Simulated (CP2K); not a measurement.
# A workflow on C4H8Si (SMILES CC=C1C[SiH2]1)

Wanted: a structure relaxation (singlet C4H8Si, GFN2-xTB), then energy and forces (doublet C4H8Si+, GFN2-xTB), then a geometry optimisation (doublet C4H8Si+, GFN2-xTB), then energy and gradient (singlet C4H8Si, GFN2-xTB) of C4H8Si. 

Program for the calculation: CP2K 2026.2.

3 further runs of the same task are left out: 3 set aside as unsound or not needed.

### 1 Starting point

C4H8Si: 13 atoms, total charge 0, spin state singlet. SMILES: `CC=C1C[SiH2]1`. The shape comes from a force field and isn't a relaxed structure. The run starts from this shape.

Bond lengths: C1–C2 1.444 Å, C2–C3 1.317 Å, C3–C4 1.416 Å, C3–Si5 1.750 Å, C1–H6 1.166 Å, C1–H7 1.099 Å, C1–H8 1.046 Å, C2–H9 1.134 Å, C4–H10 1.040 Å, C4–H11 1.065 Å, Si5–H12 1.474 Å, Si5–H13 1.483 Å. Some angles: C1–C2–C3 123.0°, C2–C3–C4 136.4°, C2–C3–Si5 134.4°, C4–C3–Si5 89.2°, C1–C2–H9 115.9°, C3–C2–H9 121.1°, C2–C1–H6 109.4°, C2–C1–H7 114.3°, C2–C1–H8 112.8°, C3–C4–H10 118.5°. A long bond or contact: C4–Si5 2.236 Å.

### 2 A structure relaxation at GFN2-xTB (run 1)

molecule.inp

```
&FORCE_EVAL
  METHOD QUICKSTEP
  &DFT
    &QS
      METHOD XTB
      EPS_DEFAULT 1.0E-10
      &XTB
        GFN_TYPE TBLITE
        &TBLITE
          METHOD GFN2
        &END TBLITE
        CHECK_ATOMIC_CHARGES F
      &END XTB
    &END QS
    &POISSON
      PERIODIC NONE
      POISSON_SOLVER ANALYTIC
    &END POISSON
    &SCF
      SCF_GUESS ATOMIC
      EPS_SCF 1.0E-07
      MAX_SCF 150
      ADDED_MOS 2
      &DIAGONALIZATION
        ALGORITHM STANDARD
      &END DIAGONALIZATION
      &MIXING
        METHOD DIRECT_P_MIXING
        ALPHA 0.4
      &END MIXING
      &SMEAR ON
        METHOD FERMI_DIRAC
        ELECTRONIC_TEMPERATURE [K] 300
      &END SMEAR
    &END SCF
    &PRINT
      &MOMENTS
        PERIODIC F
        REFERENCE COM
        MAX_MOMENT 1
      &END MOMENTS
      &MULLIKEN OFF
      &END MULLIKEN
      &HIRSHFELD OFF
      &END HIRSHFELD
    &END PRINT
  &END DFT
  &SUBSYS
    &CELL
      ABC 15.5 12.5 13.8
      PERIODIC NONE
    &END CELL
    &COORD
      C     -2.031700     0.059100     0.357600
      C     -0.687900     0.113400     0.883200
      C      0.383500    -0.003100     0.126200
      C      0.651500    -0.155200    -1.255500
      Si     2.104700    -0.034300     0.439100
      H     -2.583100     1.058300     0.597700
      H     -2.087000    -0.014200    -0.737200
      H     -2.604900    -0.702100     0.789400
      H     -0.599600     0.251200     2.005300
      H      0.935800     0.683200    -1.801600
      H      0.860900    -1.141100    -1.600100
      H      2.831300    -1.304400     0.258200
      H      2.846900     1.154400    -0.047300
    &END COORD
    &TOPOLOGY
      &CENTER_COORDINATES
      &END CENTER_COORDINATES
    &END TOPOLOGY
  &END SUBSYS
&END FORCE_EVAL
&MOTION
  &GEO_OPT
    OPTIMIZER BFGS
    MAX_ITER 100
    MAX_FORCE 4.5E-04
    RMS_FORCE 3.0E-04
  &END GEO_OPT
  &PRINT
    &TRAJECTORY
      &EACH
        GEO_OPT 1
      &END EACH
    &END TRAJECTORY
    &FORCES ON
      &EACH
        GEO_OPT 1
      &END EACH
    &END FORCES
    &RESTART OFF
    &END RESTART
    &RESTART_HISTORY OFF
    &END RESTART_HISTORY
  &END PRINT
&END MOTION
&GLOBAL
  PROJECT molecule
  RUN_TYPE GEO_OPT
  PRINT_LEVEL LOW
&END GLOBAL
```

Launch:

```console
OMP_NUM_THREADS=1 cp2k.psmp -i molecule.inp > molecule.out 2>&1
```

The log of the run:

```text
CP2K| version string:                                       CP2K version 2026.2
 CP2K| Input file name                                              molecule.inp

 GLOBAL| Basis set file name                                           BASIS_SET
 GLOBAL| Potential file name                                           POTENTIAL
 GLOBAL| Coordinate file name                                      __STD_INPUT__
 GLOBAL| Method name                                                        CP2K
 GLOBAL| Project name                                                   molecule
 GLOBAL| Run type                                                        GEO_OPT
 GLOBAL| FFT library                                                       FFTW3
 GLOBAL| Diagonalization library                                       ScaLAPACK
 GLOBAL| Global print level                                                  LOW
 GLOBAL| Total number of message passing processes                             1
 GLOBAL| Number of threads for this process                                    1
 GLOBAL| CPU model name                                 Intel(R) Xeon(R) 6975P-C

 GENERATE|  Preliminary Number of Bonds generated:                             0
 GENERATE|  Achieved consistency in connectivity generation.

                  #####   #####        #     #   #     #       #
                 #     # #     #      #    ##### #     #   # #####  ####
                 #     # #           #       #   ###   #       #   #    #
                 #     #  #####     #        #   #  #  #   #   #   ######
                 #   # #       #   #         #   #   # #   #   #   #
                 #    #  #     #  #          #   #  #  # # #   #    #   #
                  #### #  #####  #           #   ###   ##  #   #     ###

                                   GFN2-xTB
                                 Version 0.0

 TOTAL NUMBERS AND MAXIMUM NUMBERS

  Total number of            - Atomic kinds:                                   3
                             - Atoms:                                         13
                             - Shell sets:                                    19
                             - Shells:                                        19
                             - Primitive Cartesian functions:                 67
                             - Cartesian basis functions:                     34
                             - Spherical basis functions:                     33

  Maximum angular momentum of the orbital basis functions:                     2

 SCF PARAMETERS         Density guess:                                    ATOMIC
                        --------------------------------------------------------
                        max_scf:                                             150
                        max_scf_history:                                       0
                        max_diis:                                              4
                        --------------------------------------------------------
                        eps_scf:                                        1.00E-07
                        eps_scf_history:                                0.00E+00
                        eps_diis:                                       1.00E-01
                        eps_eigval:                                     1.00E-05
                        --------------------------------------------------------
                        level_shift [a.u.]:                             0.000000
                        added MOs                                        19    0
                        --------------------------------------------------------
                        Mixing method:                           DIRECT_P_MIXING
                        --------------------------------------------------------
                        Smear method:                                FERMI_DIRAC
                        Electronic temperature [K]:                        300.0
                        Electronic temperature [a.u.]:                  9.50E-04
                        Accuracy threshold:                             1.00E-10
                        --------------------------------------------------------
                        No outer SCF

 BFGS| Use rational function optimization for step estimation:                NO
 BFGS| Use model Hessian for initial guess:                                  YES
 BFGS| Restart Hessian:                                                       NO
 BFGS| Trust radius:                                                       0.472

 *******************************************************************************
 ***                     STARTING GEOMETRY OPTIMIZATION                      ***
 ***                                   BFGS                                  ***
 *******************************************************************************

 Extrapolation method: initial_guess

 Number of electrons:                                                         28
 Number of occupied orbitals:                                                 14
 Number of molecular orbitals:                                                33

 Number of orbital functions:                                                 33
 Number of independent orbital functions:                                     33

 SCF WAVEFUNCTION OPTIMIZATION

[... 38 lines left out ...]
  Fermi energy:                                                -0.26172418285853
[... 57 lines left out ...]
  Repulsive potential energy:                                   0.23708846400927
[... 14 lines left out ...]
 TB_DIPOLE| Derivative [a.u.]       0.00000000       0.00000000       0.00000000
[... 71 lines left out ...]
  Core Hamiltonian energy:                                    -14.49706699714658
[... 14 lines left out ...]
 TB_DIPOLE| Moment [Debye]          0.73901043       0.13623987       1.04038923
[... 67 lines left out ...]
  *** SCF run converged in    15 steps ***
[... 15 lines left out ...]
 TB_DIPOLE| Moment [a.u.]           0.23586360       0.03453419       0.35250232
[... 50 lines left out ...]
  Step     Update method      Time    Convergence         Total energy    Change
[... 32 lines left out ...]
 TB_DIPOLE| Ref. Point [Bohr]      15.37322824      11.93671304      13.03566419
[... 32 lines left out ...]
 OPT| RMS gradient is converged                                               NO
[... 50 lines left out ...]
 TB_DIPOLE| Dipole type                                             non-periodic
[... 32 lines left out ...]
 OPT| Convergence limit for RMS gradient                            0.0003000000
[... 48 lines left out ...]
  Total energy (extrapolated to T->0):                        -14.27603330465908
[... 31 lines left out ...]
 OPT| Maximum gradient is converged                                           NO
[... 50 lines left out ...]
  Total energy:                                               -14.27703084962158
[... 31 lines left out ...]
 OPT| Convergence limit for maximum gradient                        0.0004500000
[... 48 lines left out ...]
  Fermi energy:                                                -0.24388539429474
[... 30 lines left out ...]
 OPT| RMS step size is converged                                              NO
[... 49 lines left out ...]
  Electronic entropic energy:                                  -0.00000000000000
[... 30 lines left out ...]
 OPT| Convergence limit for RMS step size                           0.0015000000
[... 48 lines left out ...]
  Non-self consistent dispersion energy:                        0.00000772555520
[... 29 lines left out ...]
 OPT| Maximum step size is converged                                          NO
[... 51 lines left out ...]
  Self-consistent dispersion energy:                           -0.00752533150372
[... 29 lines left out ...]
 OPT| Convergence limit for maximum step size                       0.0030000000
[... 51 lines left out ...]
  Electrostatic energy:                                         0.02838793842228
[... 20 lines left out ...]
 OPT| Total energy [hartree]                                      -14.2777138286
[... 59 lines left out ...]
  Repulsive potential energy:                                   0.23887589126750
[... 14 lines left out ...]
 TB_DIPOLE| Derivative [a.u.]       0.00000000       0.00000000       0.00000000
[... 65 lines left out ...]
  Core Hamiltonian energy:                                    -14.53768668318190
[... 14 lines left out ...]
 TB_DIPOLE| Moment [Debye]          0.77548922       0.00899004       0.28516961
[... 64 lines left out ...]
  *** SCF run converged in    12 steps ***
[... 15 lines left out ...]
 TB_DIPOLE| Moment [a.u.]           0.30663002       0.00460582       0.11593651
[... 50 lines left out ...]
  Step     Update method      Time    Convergence         Total energy    Change
[... 29 lines left out ...]
 TB_DIPOLE| Ref. Point [Bohr]      15.41982400      11.93306101      12.98666887
[... 32 lines left out ...]
 OPT| RMS gradient is converged                                               NO
[... 47 lines left out ...]
 TB_DIPOLE| Dipole type                                             non-periodic
[... 32 lines left out ...]
 OPT| Convergence limit for RMS gradient                            0.0003000000
[... 45 lines left out ...]
  Total energy (extrapolated to T->0):                        -14.27788057893381
[... 31 lines left out ...]
 OPT| Maximum gradient is converged                                           NO
[... 47 lines left out ...]
  Total energy:                                               -14.27788222171179
[... 31 lines left out ...]
 OPT| Convergence limit for maximum gradient                        0.0004500000
[... 45 lines left out ...]
  Fermi energy:                                                -0.24307312227188

  Total energy:                                               -14.27788278138077
  Total energy (extrapolated to T->0):                        -14.27788278138077

 TB_DIPOLE| Dipole type                                             non-periodic
 TB_DIPOLE| Ref. Point [Bohr]      15.41948622      11.93295958      12.98806465
 TB_DIPOLE| Moment [a.u.]           0.30183098       0.00424305       0.11657296
 TB_DIPOLE| Moment [Debye]          0.76717776       0.01078476       0.29629888
 TB_DIPOLE| Derivative [a.u.]       0.00000000       0.00000000       0.00000000

 ENERGY| Total FORCE_EVAL ( QS ) energy [hartree]            -14.277882781380768

 OPT| **************************************************************************
 OPT| Step number                                                             20
 OPT| Optimization method                                                   BFGS
 OPT| Total energy [hartree]                                      -14.2778827814
 OPT| Effective energy change [hartree]                            -0.0000005597
 OPT| Predicted energy change [hartree]                            -0.0000004383
 OPT| Scaling factor                                                0.7393314457
 OPT| Step size                                                     0.0018206216
 OPT| Trust radius                                                  0.4724315332
 OPT| Decrease in energy                                                     YES
 OPT| Used time [s]                                                        0.031
 OPT|
 OPT| Maximum step size                                             0.0018206216
 OPT| Convergence limit for maximum step size                       0.0030000000
 OPT| Maximum step size is converged                                         YES
 OPT|
 OPT| RMS step size                                                 0.0005739474
 OPT| Convergence limit for RMS step size                           0.0015000000
 OPT| RMS step size is converged                                             YES
 OPT|
 OPT| Maximum gradient                                              0.0001321471
 OPT| Convergence limit for maximum gradient                        0.0004500000
 OPT| Maximum gradient is converged                                          YES
 OPT|
 OPT| RMS gradient                                                  0.0000504459
 OPT| Convergence limit for RMS gradient                            0.0003000000
 OPT| RMS gradient is converged                                              YES
 OPT| **************************************************************************
 OPT| Estimated peak process memory after this step [MiB]                    190

 *******************************************************************************
 ***                    GEOMETRY OPTIMIZATION COMPLETED                      ***
 *******************************************************************************

 write_final_structure: Optimization converged, writing XYZ file gladly:
  molecule-FINAL-1_20.xyz

 write_final_structure: Optimization converged, writing CIF file gladly:
  molecule-FINAL-1_20.cif

 write_final_structure: Done!

                    Reevaluating energy at the minimum

 Extrapolation method: ASPC

 Number of electrons:                                                         28
 Number of occupied orbitals:                                                 14
 Number of molecular orbitals:                                                33

 Number of orbital functions:                                                 33
 Number of independent orbital functions:                                     33

 SCF WAVEFUNCTION OPTIMIZATION

  Step     Update method      Time    Convergence         Total energy    Change
  ------------------------------------------------------------------------------
     1 TBLite/Diag 0.40E+00    0.0     0.00000008       -14.2778827814 -1.43E+01

  *** SCF run converged in     1 steps ***

  Core Hamiltonian energy:                                    -14.53748671780371
  Repulsive potential energy:                                   0.23867143272075
  Electrostatic energy:                                         0.02848658696068
  Self-consistent dispersion energy:                           -0.00756154501970
  Non-self consistent dispersion energy:                        0.00000746176122
  Correction for halogen bonding:                               0.00000000000000
  Electronic entropic energy:                                  -0.00000000000000
  Fermi energy:                                                -0.24307311141705

  Total energy:                                               -14.27788278138076
  Total energy (extrapolated to T->0):                        -14.27788278138076

 TB_DIPOLE| Dipole type                                             non-periodic
 TB_DIPOLE| Ref. Point [Bohr]      15.41948622      11.93295958      12.98806465
 TB_DIPOLE| Moment [a.u.]           0.30183057       0.00424310       0.11657334
 TB_DIPOLE| Moment [Debye]          0.76717670       0.01078489       0.29629983
 TB_DIPOLE| Derivative [a.u.]       0.00000000       0.00000000       0.00000000

 ENERGY| Total FORCE_EVAL ( QS ) energy [hartree]            -14.277882781380759

 MEMORY| Estimated peak process memory [MiB]                                 190

 -------------------------------------------------------------------------------
 -                                                                             -
 -                                T I M I N G                                  -
 -                                                                             -
 -------------------------------------------------------------------------------
 SUBROUTINE                       CALLS  ASD         SELF TIME        TOTAL TIME
                                MAXIMUM       AVERAGE  MAXIMUM  AVERAGE  MAXIMUM
 CP2K                                 1  1.0    0.003    0.003    0.830    0.830
 cp_geo_opt                           1  2.0    0.000    0.000    0.823    0.823
 geoopt_bfgs                          1  3.0    0.004    0.004    0.823    0.823
 cp_eval_at                          22  4.0    0.003    0.003    0.801    0.801
 qs_forces                           21  5.0    0.002    0.002    0.788    0.788
 qs_energies                         22  6.0    0.001    0.001    0.728    0.728
 scf_env_do_scf                      22  7.0    0.001    0.001    0.595    0.595
 scf_env_do_scf_inner_loop          287  8.0    0.066    0.066    0.594    0.594
 qs_scf_new_mos                     287  9.0    0.003    0.003    0.393    0.393
 cp_dbcsr_plus_fm_fm_t              330 10.9    0.003    0.003    0.208    0.208
 calculate_dm_sparse                309 10.0    0.001    0.001    0.196    0.196
 dbcsr_multiply_generic             425 12.0    0.010    0.010    0.180    0.180
 rebuild_ks_matrix                  308  9.8    0.000    0.000    0.123    0.123
 build_tblite_ks_matrix             308 10.8    0.116    0.116    0.122    0.122
 copy_dbcsr_to_fm                   670 10.5    0.005    0.005    0.108    0.108
 -------------------------------------------------------------------------------

 -------------------------------------------------------------------------------
```

It took 1.8 s on 1 thread of Intel Xeon 6975P-C (Granite Rapids), shared host; peak memory 0.19 GiB.

Steps, from the record of the run:

```tsv
step	energy from the first frame kept (eV)	largest force (eV/Å)
1	0.0000	1.8172
2	-0.0943	4.4589
3	-0.4542	1.6512
4	-0.5904	1.1184
5	-0.6748	2.0686
6	-0.7375	0.6611
7	-0.7646	0.1529
8	-0.7730	0.1148
9	-0.7759	0.1318
10	-0.7789	0.1121
11	-0.7815	0.1554
12	-0.7832	0.1243
13	-0.7844	0.0846
14	-0.7854	0.1105
15	-0.7864	0.1138
16	-0.7872	0.0733
17	-0.7876	0.0598
18	-0.7877	0.0358
19	-0.7878	0.0206
20	-0.7878	0.0076
21	-0.7878	0.0076
```

After the run. Bond lengths: C1–C2 1.498 Å, C2–C3 1.317 Å, C3–C4 1.507 Å, C3–Si5 1.852 Å, C4–Si5 1.900 Å, C1–H6 1.090 Å, C1–H7 1.087 Å, C1–H8 1.090 Å, C2–H9 1.084 Å, C4–H10 1.083 Å, C4–H11 1.084 Å, Si5–H12 1.453 Å, Si5–H13 1.453 Å. Some angles: C1–C2–C3 124.2°, C2–C3–C4 136.9°, C2–C3–Si5 155.1°, C4–C3–Si5 68.0°, C3–C4–Si5 64.7°, C3–Si5–C4 47.4°, C1–C2–H9 115.4°, C3–C2–H9 120.4°, C2–C1–H6 110.2°, C2–C1–H7 110.6°.

(Continued in part 2 of 4.)
